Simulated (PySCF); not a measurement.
**A workflow on CH4FNSi (SMILES [H]/N=C(/F)[SiH3])**

Aim: a geometry optimisation (revPBE0-D3(op)/3-21G), then the energy (MP2/aug-pcseg-1), then quasiparticle energies (G0W0@HCTH147/LANL2DZ) of CH4FNSi. Input form: a Python script.

The results are computed with PySCF 2.14.0.

1 further run of the same task is left out (for a faulty analytic Hessian).

## (1) Starting point

CH4FNSi has 8 atoms, charge 0, and is taken as a singlet. As SMILES, `[H]/N=C(/F)[SiH3]`. The shape comes from a force field and isn't a relaxed structure. The run starts from this shape.

Bond lengths: N1–C2 1.317 Å, C2–F3 1.318 Å, C2–Si4 1.795 Å, N1–H5 1.072 Å, Si4–H6 1.534 Å, Si4–H7 1.493 Å, Si4–H8 1.496 Å. Angles: N1–C2–F3 116.2°, N1–C2–Si4 126.1°, F3–C2–Si4 117.7°, C2–N1–H5 108.1°, C2–Si4–H6 114.3°, C2–Si4–H7 112.6°, C2–Si4–H8 113.1°, H6–Si4–H7 105.1°, H6–Si4–H8 105.4°, H7–Si4–H8 105.4°.

## (2) A geometry optimisation at revPBE0-D3(op)/3-21G (density fitting with cc-pvqz-jkfit) (run 1)

run.py reads:

```python
# N=C(F)[SiH3]
from pyscf import gto, dft
from pyscf.geomopt.geometric_solver import kernel as optimise

mol = gto.Mole()
mol.atom = '''
N        1.834600       0.159000      -0.510500
C        0.879500       0.062100       0.391200
F        1.268800       0.044800       1.650100
Si      -0.877600      -0.095500       0.057700
H        1.376000       0.202300      -1.478800
H       -1.741000       1.009100       0.681300
H       -1.190900      -0.056800      -1.401200
H       -1.457200      -1.382000       0.554500
'''
mol.max_memory = 1860
mol.verbose = 3
mol.basis = '3-21g'
mol.build()

mf = dft.RKS(mol, xc='revpbe0')
mf = mf.density_fit(auxbasis='cc-pvqz-jkfit')
mf.disp = 'd3op'
converged, mol_eq = optimise(mf, maxsteps=100)
print('converged:', converged)
print(mol_eq.tostring())

mf.reset(mol_eq)
mol = mol_eq
mf.kernel()
energy = mf.e_tot
print('E(%s) = %.9f' % ('REVPBE0', energy))
```

Command:

```sh
OMP_NUM_THREADS=1 python run.py
```

Log:

```text
maxiter                   100
----------------------------------------------------------
Custom engine selected.
Bonds will be generated from interatomic distances less than 1.20 times sum of covalent radii
24 internal coordinates being used (instead of 24 Cartesians)
Internal coordinate system (atoms numbered from 1):
Distance 1-2
Distance 1-5
Distance 2-3
Distance 2-4
Distance 4-6
Distance 4-7
Distance 4-8
Angle 2-1-5
Angle 1-2-4
Angle 3-2-4
Angle 2-4-6
Angle 2-4-7
Angle 2-4-8
Angle 6-4-7
Angle 6-4-8
Angle 7-4-8
Out-of-Plane 2-1-3-4
Dihedral 5-1-2-3
Dihedral 5-1-2-4
Dihedral 1-2-4-6
Dihedral 1-2-4-7
Dihedral 1-2-4-8
Dihedral 3-2-4-6
Dihedral 3-2-4-7
Dihedral 3-2-4-8
Translation-X 1-8
Translation-Y 1-8
Translation-Z 1-8
Rotation-A 1-8
Rotation-B 1-8
Rotation-C 1-8
> ===== Optimization Info: ====
> Job type: Energy minimization
> Maximum number of optimization cycles: 100
[... 1 line left out ...]
> Convergence Criteria:
[... 17 lines left out ...]
WARN: Mole.unit (angstrom) is changed to Bohr
[... 11 lines left out ...]
Step    0 : Gradient = 5.405e-02/1.089e-01 (rms/max) Energy = -481.7986432395
[... 31 lines left out ...]
converged SCF energy = -481.815609620565
[... 41 lines left out ...]
converged SCF energy = -481.816288279075
[... 41 lines left out ...]
converged SCF energy = -481.816493305132
[... 41 lines left out ...]
converged SCF energy = -481.816503593467
[... 41 lines left out ...]
converged SCF energy = -481.816504787604
[... 41 lines left out ...]
converged SCF energy = -481.816505166087
[... 32 lines left out ...]
Converged! =D
[... 1 line left out ...]
converged: True
N           1.87342306        0.19552897       -0.52141192
C           0.90116702        0.06151558        0.26023632
F           1.17122139        0.01919610        1.62717453
[... 4 lines of this table left out ...]
H          -1.42240510       -1.40674741        0.65819538
converged SCF energy = -481.816505181115
E(REVPBE0) = -481.816505181
```

It took 33 s on 1 thread of Intel Xeon 6975P-C (Granite Rapids), shared host; peak memory 0.53 GiB.

Steps, from the record of the run:

```tsv
step	energy from the first frame kept (eV)	largest force (eV/Å)
0	0.0000	5.5988
1	-0.4076	1.9910
2	-0.4617	0.4433
3	-0.4694	0.7461
4	-0.4801	0.1653
5	-0.4841	0.1961
6	-0.4857	0.0454
7	-0.4860	0.0126
8	-0.4860	0.0072
9	-0.4860	0.0057
10	-0.4860	0.0056
11	-0.4860	0.0032
12	-0.4860	0.0026
13	-0.4860	0.0023
```

After the run. Bond lengths: N1–C2 1.255 Å, C2–F3 1.394 Å, C2–Si4 1.921 Å, N1–H5 1.028 Å, Si4–H6 1.493 Å, Si4–H7 1.497 Å, Si4–H8 1.493 Å. Angles: N1–C2–F3 117.6°, N1–C2–Si4 135.1°, F3–C2–Si4 107.3°, C2–N1–H5 115.3°, C2–Si4–H6 108.2°, C2–Si4–H7 108.8°, C2–Si4–H8 108.3°, H6–Si4–H7 110.8°, H6–Si4–H8 109.9°, H7–Si4–H8 110.8°.

## (3) The energy at MP2/aug-pcseg-1 (sfX2C, COSMO water) (run 3)

input.py reads:

```python
from pyscf import gto, mp, solvent

molecule = gto.Mole()
molecule.atom = '''
N    1.873423   0.195529  -0.521412
C    0.901167   0.061516   0.260236
F    1.171221   0.019196   1.627175
Si  -0.999958  -0.111180   0.048985
H    1.633653   0.222098  -1.520508
H   -1.653694   1.024402   0.764154
H   -1.328803  -0.078446  -1.410855
H   -1.422405  -1.406747   0.658195
'''
molecule.spin = 0
molecule.verbose = 4
molecule.max_memory = 1860
molecule.basis = 'aug-pcseg-1'
molecule.build()

mf = molecule.RHF()
mf = mf.x2c()
mf = mf.PCM()
mf.with_solvent.method = 'COSMO'
mf.with_solvent.eps = 78.3553  # water
mf.kernel()

pt = mp.MP2(mf, frozen=8).run()
energy = pt.e_tot
print('E(%s) = %.9f' % ('MP2', energy))
dip = mf.dip_moment()
pop, q = mf.mulliken_pop()
```

Command:

```sh
OMP_NUM_THREADS=1 python input.py
```

Log:

```text
PySCF version 2.14.0

[... 52 lines left out ...]
Solvent Energy = -0.000259822092175862
[... 7 lines left out ...]
Solvent Energy = -0.0104132261119424
[... 7 lines left out ...]
Solvent Energy = -0.0122462290452327
[... 7 lines left out ...]
Solvent Energy = -0.0123110404961655
[... 7 lines left out ...]
Solvent Energy = -0.0122916236312986
[... 7 lines left out ...]
Solvent Energy = -0.0122813282135113
[... 7 lines left out ...]
Solvent Energy = -0.0122810337193169
[... 11 lines left out ...]
Dipole moment(X, Y, Z, Debye): -3.49736, -0.21080, -2.59148
[... 102 lines left out ...]
pop of  4 H 2pz           0.02398
pop of  4 H 3px           0.00776
pop of  4 H 3py           0.00082
pop of  4 H 3pz          -0.01190
pop of  5 H 1s            0.75427
pop of  5 H 2s            0.41520
pop of  5 H 3s            0.03467
pop of  5 H 2px           0.00177
pop of  5 H 2py           0.00469
pop of  5 H 2pz           0.00197
pop of  5 H 3px           0.03349
pop of  5 H 3py          -0.00427
pop of  5 H 3pz          -0.01167
pop of  6 H 1s            0.75310
pop of  6 H 2s            0.45360
pop of  6 H 3s            0.03443
pop of  6 H 2px           0.00058
pop of  6 H 2py           0.00019
pop of  6 H 2pz           0.00762
pop of  6 H 3px           0.02531
pop of  6 H 3py          -0.02183
pop of  6 H 3pz           0.00372
pop of  7 H 1s            0.75428
pop of  7 H 2s            0.41580
pop of  7 H 3s            0.03482
pop of  7 H 2px           0.00086
pop of  7 H 2py           0.00609
pop of  7 H 2pz           0.00148
pop of  7 H 3px           0.03225
pop of  7 H 3py          -0.00170
pop of  7 H 3pz          -0.01345
 ** Mulliken atomic charges  **
charge of    0N =     -1.14498
charge of    1C =      0.77417
charge of    2F =     -0.84876
charge of    3Si =      1.58999
charge of    4H =      0.34684
charge of    5H =     -0.23013
charge of    6H =     -0.25671
charge of    7H =     -0.23044
```

It took 17 s on 1 thread of Intel Xeon 6975P-C (Granite Rapids), shared host; peak memory 0.67 GiB.

## (4) Quasiparticle energies at G0W0@HCTH147/LANL2DZ (core potential) (run 4)

run.py reads:

```python
# N=C(F)[SiH3]
from pyscf import gto, dft, gw

mol = gto.Mole()
mol.atom = '''
N      1.873423     0.195529    -0.521412
C      0.901167     0.061516     0.260236
F      1.171221     0.019196     1.627175
Si    -0.999958    -0.111180     0.048985
H      1.633653     0.222098    -1.520508
H     -1.653694     1.024402     0.764154
H     -1.328803    -0.078446    -1.410855
H     -1.422405    -1.406747     0.658195
'''
mol.charge = 0
mol.ecp = {'Si': 'lanl2dz'}
mol.max_memory = 1860
mol.verbose = 3
mol.basis = 'lanl2dz'
mol.build()

mf = dft.RKS(mol)
mf.xc = 'hcth147'
mf.kernel()

etot = mf.e_tot
print(f'total energy: {etot:.8f} hartree')

nocc = mol.nelec[0]
orbs = list(range(max(0, nocc - 2), min(mol.nao, nocc + 2)))
mygw = gw.GW(mf, freq_int='cd')
mygw.kernel()
print('orbital   mean field (eV)   quasiparticle (eV)')
for p in orbs:
    print('%4d %12.4f %12.4f' % (p + 1, mf.mo_energy[p] * 27.211386, mygw.mo_energy[p] * 27.211386))
```

Command:

```sh
OMP_NUM_THREADS=1 python run.py
```

Log:

```text
converged SCF energy = -198.950818588042
total energy: -198.95081859 hartree

WARN: Even tempered Gaussians are generated as DF auxbasis for  C N H Si F

orbital   mean field (eV)   quasiparticle (eV)
  14      -8.0829     -10.4114
  15      -6.7134      -8.8485
  16      -1.8916       2.4247
  17      -0.1865       3.3853
```

Run time: 57 s. Hardware: 1 thread of Intel Xeon 6975P-C (Granite Rapids), shared host; peak memory 0.26 GiB.

## (5) Outcome

| quantity | value |
| --- | --- |
| run 1, revPBE0-D3(op)/3-21G: total energy at the end | -481.81651 Eh |
| run 1, revPBE0-D3(op)/3-21G: dipole moment | 3.06 D |
| run 1, revPBE0-D3(op)/3-21G: HOMO energy | -7.59 eV |
| run 1, revPBE0-D3(op)/3-21G: LUMO energy | -0.29 eV |
| run 1, revPBE0-D3(op)/3-21G: HOMO–LUMO gap | 7.30 eV |
| run 1, revPBE0-D3(op)/3-21G: dispersion energy | -30.07 kJ/mol |
| run 3, MP2/aug-pcseg-1: total energy | -484.20968 Eh |
| run 3, MP2/aug-pcseg-1: dipole moment (Hartree–Fock density) | 4.36 D |
| run 3, MP2/aug-pcseg-1: HOMO energy (Hartree–Fock orbitals) | -12.12 eV |
| run 3, MP2/aug-pcseg-1: LUMO energy (Hartree–Fock orbitals) | 0.96 eV |
| run 3, MP2/aug-pcseg-1: HOMO–LUMO gap (Hartree–Fock orbitals) | 13.09 eV |
| run 3, MP2/aug-pcseg-1: correlation energy (8 core orbitals frozen) | -596.8 mEh |
| run 3, MP2/aug-pcseg-1: solvent term in the energy | -32.2 kJ/mol |
| run 4, G0W0@HCTH147/LANL2DZ: ground-state or mean-field energy | -198.95082 Eh |
| run 4, G0W0@HCTH147/LANL2DZ: dipole moment (HCTH147 Kohn–Sham density) | 3.67 D |
| run 4, G0W0@HCTH147/LANL2DZ: HOMO energy (HCTH147 Kohn–Sham orbitals) | -6.71 eV |
| run 4, G0W0@HCTH147/LANL2DZ: LUMO energy (HCTH147 Kohn–Sham orbitals) | -1.89 eV |
| run 4, G0W0@HCTH147/LANL2DZ: HOMO–LUMO gap (HCTH147 Kohn–Sham orbitals) | 4.82 eV |

In words: The optimisation (run 1, revPBE0-D3(op)/3-21G) took 13 steps and changed the energy by -0.486 eV. Mulliken charges (run 1, revPBE0-D3(op)/3-21G) run from -0.60 on N1 to +0.66 on Si4.
